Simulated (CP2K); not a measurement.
# TiH2Cl2O2 (Ti(OH)2Cl2): GFN2-xTB

What is the energy difference between two shapes of TiH2Cl2O2 (Ti(OH)2Cl2) at GFN2-xTB? 

Program for the calculation: CP2K 2026.2.

### 1 The structure to begin with

TiH2Cl2O2: 7 atoms, total charge 0, spin state singlet. As SMILES, `[OH][Ti]([OH])([Cl])[Cl]`. Geometry: a GFN2-xTB relaxation, a rough one for these elements and not checked as a minimum. This is one conformer, not always the lowest.

Bond lengths: Ti1–O2 1.679 Å, Ti1–O4 1.680 Å, Ti1–Cl6 2.141 Å, Ti1–Cl7 2.142 Å, O2–H3 0.959 Å, O4–H5 0.959 Å. Angles: O2–Ti1–O4 125.3°, O2–Ti1–Cl6 107.4°, O2–Ti1–Cl7 105.8°, O4–Ti1–Cl6 107.1°, O4–Ti1–Cl7 107.0°, Cl6–Ti1–Cl7 101.8°, Ti1–O2–H3 174.0°, Ti1–O4–H5 172.0°.

### 2 The energy at GFN2-xTB

Contents of calc.inp:

```
&FORCE_EVAL
   METHOD QS
   &DFT
      CHARGE 0
      MULTIPLICITY 1
      &QS
         METHOD XTB
         EPS_DEFAULT 1.0E-10
         &XTB
            GFN_TYPE TBLITE
            &TBLITE
               METHOD GFN2
            &END TBLITE
            CHECK_ATOMIC_CHARGES F
         &END XTB
      &END QS
      &POISSON
         PERIODIC NONE
         POISSON_SOLVER ANALYTIC
      &END POISSON
      &SCF
         SCF_GUESS ATOMIC
         EPS_SCF 1.0E-06
         MAX_SCF 150
         ADDED_MOS 4
         &DIAGONALIZATION
            ALGORITHM STANDARD
         &END DIAGONALIZATION
         &MIXING
            METHOD DIRECT_P_MIXING
            ALPHA 0.4
         &END MIXING
         &SMEAR ON
            METHOD FERMI_DIRAC
            ELECTRONIC_TEMPERATURE [K] 300
         &END SMEAR
      &END SCF
      &PRINT
         &MOMENTS
            PERIODIC F
            REFERENCE COM
            MAX_MOMENT 1
         &END MOMENTS
         &MO ON
            ENERGIES T
            OCCUPATION_NUMBERS T
            NDIGITS 6
            &EACH
               QS_SCF 0
            &END EACH
            ADD_LAST NUMERIC
         &END MO
         &HIRSHFELD OFF
         &END HIRSHFELD
      &END PRINT
   &END DFT
   &SUBSYS
      &CELL
         ABC [angstrom] 11.5 11.3 11.7
         PERIODIC NONE
      &END CELL
      &COORD
         SCALED T
         Ti   0.44464913   0.49717699   0.43594017
         O    0.42559609   0.48833982   0.57793846
         H    0.41947609   0.47588673   0.65880085
         O    0.57380130   0.50002212   0.36897009
         H    0.65224652   0.50140000   0.34119915
         Cl   0.34776391   0.64688319   0.37670085
         Cl   0.34775348   0.35311681   0.36471709
      &END COORD
   &END SUBSYS
&END FORCE_EVAL

&GLOBAL
   PROJECT_NAME calc
   RUN_TYPE ENERGY
   PRINT_LEVEL MEDIUM
&END GLOBAL
```

The run is started by

```bash
OMP_NUM_THREADS=1 cp2k.psmp -i calc.inp > calc.out 2>&1
```

What it wrote:

```text
CP2K| version string:                                       CP2K version 2026.2
[...]
 GLOBAL| Method name                                                        CP2K
[...]
 GLOBAL| Run type                                                         ENERGY
[...]
                             - Atoms:                                          7
[...]
                             - Spherical basis functions:                     37
[...]
 Number of electrons:                                                         32
[...]
  *** SCF run converged in    20 steps ***
[...]
  Fermi energy:                                                -0.28121481732779
[...]
 TB_DIPOLE| Moment [Debye]          3.05128346      -0.21851477       2.16393834
 TB_DIPOLE| Derivative [a.u.]       0.00000000       0.00000000       0.00000000
[...]
 ENERGY| Total FORCE_EVAL ( QS ) energy [hartree]            -20.009374895868067
[...]
```

Wall time 0.22 s (1 thread of Arm Neoverse V2, shared host).

### 3 The distorted shape

Contents of calc.inp:

```
&global
 project calc
 run_type ENERGY
 print_level MEDIUM
&end

&force_eval
 method QS
 &dft
  &qs
   method XTB
   eps_default 1.0E-10
   &xtb
    gfn_type TBLITE
    &tblite
     method GFN2
    &end
    check_atomic_charges F
   &end
  &end
  &poisson
   periodic NONE
   poisson_solver ANALYTIC
  &end
  &scf
   scf_guess ATOMIC
   eps_scf 1.0E-06
   max_scf 150
   added_mos 4
   &diagonalization
    algorithm STANDARD
   &end
   &mixing
    method DIRECT_P_MIXING
    alpha 0.4
   &end
   &smear ON
    method FERMI_DIRAC
    electronic_temperature [K] 300
   &end
  &end
  &print
   &moments
    periodic F
    reference COM
    max_moment 1
   &end
   &mo ON
    energies T
    occupation_numbers T
    ndigits 6
    &each
     qs_scf 0
    &end
    add_last NUMERIC
   &end
   &hirshfeld OFF
   &end
  &end
 &end
 &subsys
  &cell
   abc 11.3 11.3 11.7
   periodic NONE
  &end
  &coord
   SCALED T
   Ti   0.47001664   0.49483133   0.43527726
   O    0.44678681   0.49781938   0.56674419
   H    0.41774124   0.48434177   0.65988017
   O    0.58982283   0.49536053   0.36973487
   H    0.64749027   0.50797186   0.34011983
   Cl   0.35659655   0.64701991   0.37879692
   Cl   0.35250973   0.35298009   0.37799581
  &end
 &end
&end
```

The run is started by

```bash
OMP_NUM_THREADS=1 cp2k.psmp -i calc.inp > calc.out 2>&1
```

What it wrote:

```text
CP2K| version string:                                       CP2K version 2026.2
[...]
 GLOBAL| Method name                                                        CP2K
[...]
 GLOBAL| Run type                                                         ENERGY
[...]
                             - Atoms:                                          7
[...]
                             - Spherical basis functions:                     37
[...]
 Number of electrons:                                                         32
[...]
  *** SCF run converged in    19 steps ***
[...]
  Fermi energy:                                                -0.28772336049405
[...]
 TB_DIPOLE| Moment [Debye]          3.36339362      -0.35718939       2.52117580
 TB_DIPOLE| Derivative [a.u.]       0.00000000       0.00000000       0.00000000
[...]
 ENERGY| Total FORCE_EVAL ( QS ) energy [hartree]            -19.917863080642075
[...]
```

Wall time 0.2 s (1 thread of Arm Neoverse V2, shared host).

### 4 Outcome

At GFN2-xTB:

```
                                                  quantity         value
                                 first shape: total energy  -20.00937 Eh
    first shape: dipole moment (from atomic charges alone)        3.75 D
                                  first shape: HOMO energy     -11.56 eV
                                  first shape: LUMO energy      -6.77 eV
                                first shape: HOMO–LUMO gap       4.79 eV
                             distorted shape: total energy  -19.91786 Eh
distorted shape: dipole moment (from atomic charges alone)        4.22 D
                              distorted shape: HOMO energy     -11.33 eV
                              distorted shape: LUMO energy      -6.95 eV
                            distorted shape: HOMO–LUMO gap       4.38 eV
                    energy change with the atoms displaced      2.490 eV
```

In words: With the atoms displaced the energy rises by 2.49 eV (240 kJ/mol). Mulliken charges (first shape) run from -0.61 on O2 to +1.17 on Ti1. Mulliken charges (distorted shape) run from -0.63 on O4 to +1.17 on Ti1.
